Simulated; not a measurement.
# C2H3F2 (SMILES [CH2]C(F)F): USVWN5/def2-SVPD

Aim: the electronic atomisation energy of C2H3F2 at USVWN5/def2-SVPD, from 4 runs. 

The results are computed with an electronic-structure code.

24 further runs of the same task are left out: 24 set aside as unsound or not needed.

**1. Starting point**

C2H3F2: 7 atoms, total charge 0, spin state doublet. SMILES: `[CH2]C(F)F`. The coordinates come from a PBE0-D4/def2-TZVP relaxation. This is one conformer, not always the lowest.

Bond lengths: C1–C2 1.473 Å, C2–F3 1.362 Å, C2–F4 1.361 Å, C1–H5 1.081 Å, C1–H6 1.081 Å, C2–H7 1.100 Å. Angles: C1–C2–F3 110.7°, C1–C2–F4 110.7°, F3–C2–F4 107.7°, C1–C2–H7 113.7°, F3–C2–H7 106.8°, F4–C2–H7 106.9°, C2–C1–H5 119.5°, C2–C1–H6 119.4°, H5–C1–H6 120.7°.

**2. The energy at USVWN5/def2-SVPD**

The input, in.yaml:

```yaml
crystal:
  periodic: [false, false, false]
  atoms:
    - symbol: C
      position_ang: [-0.468000, 0.743100, -0.025100]
    - symbol: C
      position_ang: [0.348800, -0.483100, -0.009500]
    - symbol: F
      position_ang: [0.499900, -0.944400, 1.262800]
    - symbol: F
      position_ang: [-0.245800, -1.466400, -0.738900]
    - symbol: H
      position_ang: [-1.057400, 0.978000, -0.899700]
    - symbol: H
      position_ang: [-0.376000, 1.451700, 0.785400]
    - symbol: H
      position_ang: [1.359700, -0.346900, -0.420900]
basis:
  gaussian: {orbitals: def2-SVPD}
magnetization: {spin_polarized: true, initial_magnetization: 1}
hamiltonian: {xc: {name: SVWN5}}
accuracy: high
output: {orbitals: {seedname: orbitals}}
```

On the command line:

```bash
$ dft run in.yaml --threads 1 --pin off --max-ram 3480MiB --events-out events.jsonl --progress --plain --runs-dir runs
```

Output:

```text
Warning: RAYON_NUM_THREADS=1 ignored (pool sized by the plan → 1); use --threads N
Functional definition: SVWN5
  name "SVWN5"
  exchange = slater_x
  correlation = vwn5_c
2242 factors; integrals over basis functions are off by at most 3.4e-9 eV
mean field evaluation 1: about -7491.6054 eV, gradient 2.9e1 eV
mean field evaluation 2: about -7488.9693 eV, gradient 3.8e1 eV
mean field evaluation 4: about -7495.3507 eV, gradient 2.7e0 eV
mean field evaluation 8: about -7495.3774 eV, gradient 9.1e-2 eV
mean field evaluation 16: about -7495.3774 eV, gradient 4.0e-5 eV
mean field -7495.37740141 eV, -275.4500389524 hartree, gradient 1.7e-8 eV, S^2 0.752184; 0 other end points of the search recorded, 0 dependent functions left out
reference -7495.37740471 eV, -275.4500390738 hartree; 17, 16 occupied and 93, 94 virtual orbitals, 2242 factors
Total energy: -7495.37740471 eV, -275.4500390738 hartree
```

Run time: 6 s. Hardware: 1 thread of Arm Neoverse V2, shared host; peak memory 0.32 GiB.

**3. The C atom**

The input, molecule.yaml:

```yaml
basis:
  gaussian:
    orbitals: def2-SVPD
crystal:
  periodic: [false, false, false]
  atoms:
    - {symbol: C, position_ang: [0.000000, 0.000000, 0.000000]}
magnetization:
  spin_polarized: true
  initial_magnetization: 2
hamiltonian:
  xc: {name: SVWN5}
accuracy: high
```

Run the same way, it converges to -37.42279 Eh (log not shown).

**4. The F atom at the same level**

The input, in.yaml:

```yaml
crystal:
  periodic: [false, false, false]
  atoms:
    - {symbol: F, position_ang: [0.000000, 0.000000, 0.000000]}
basis:
  gaussian:
    orbitals: def2-SVPD
magnetization:
  spin_polarized: true
  initial_magnetization: 1
hamiltonian:
  xc: {name: SVWN5}
accuracy: high
```

Run the same way, it converges to -98.99116 Eh (log not shown).

**5. The H atom**

Edit in.yaml of step 4 so:

```diff
@@ -3,3 +3,3 @@
   atoms:
-    - {symbol: F, position_ang: [0.000000, 0.000000, 0.000000]}
+    - {symbol: H, position_ang: [0.000000, 0.000000, 0.000000]}
 basis:
```

On the command line:

```bash
$ dft run in.yaml --threads 1 --pin off --max-ram 3480MiB --events-out events.jsonl --progress --plain --runs-dir runs
```

Output:

```text
Warning: RAYON_NUM_THREADS=1 ignored (pool sized by the plan → 1); use --threads N
[... 4 set-up lines as earlier in the session ...]
33 factors; integrals over basis functions are off by at most 2.1e-9 eV
mean field evaluation 1: about -12.9914 eV, gradient 3.1e-1 eV
mean field evaluation 2: about -12.9926 eV, gradient 3.0e-2 eV
mean field evaluation 4: about -12.9926 eV, gradient 1.3e-5 eV
mean field evaluation 8: about -12.9926 eV, gradient 3.0e-9 eV
mean field -12.99257338 eV, -0.4774682650 hartree, gradient 3.0e-9 eV, S^2 0.750000; 0 other end points of the search recorded, 0 dependent functions left out
reference -12.99257482 eV, -0.4774683181 hartree; 1, 0 occupied and 7, 8 virtual orbitals, 33 factors
Total energy: -12.99257482 eV, -0.4774683181 hartree
```

It took 0.08 s on 1 thread of Arm Neoverse V2, shared host.

**6. Summary of results**

At USVWN5/def2-SVPD:

| quantity | value |
| --- | --- |
| molecule: total energy | -275.45004 Eh |
| molecule: HOMO energy (highest over α and β) | -6.03 eV |
| molecule: LUMO energy (lowest over α and β) | -4.35 eV |
| molecule: ⟨S²⟩ | 0.752 |
| C atom: total energy | -37.42279 Eh |
| C atom: ⟨S²⟩ | 2.003 |
| F atom: total energy | -98.99116 Eh |
| F atom: ⟨S²⟩ | 0.751 |
| H atom: total energy | -0.47747 Eh |
| H atom: ⟨S²⟩ | 0.750 |
| electronic atomisation energy | 32.374 eV |

In words: Taking the molecule apart into free atoms costs 32.37 eV (747 kcal/mol), before zero-point energy and without spin-orbit coupling.
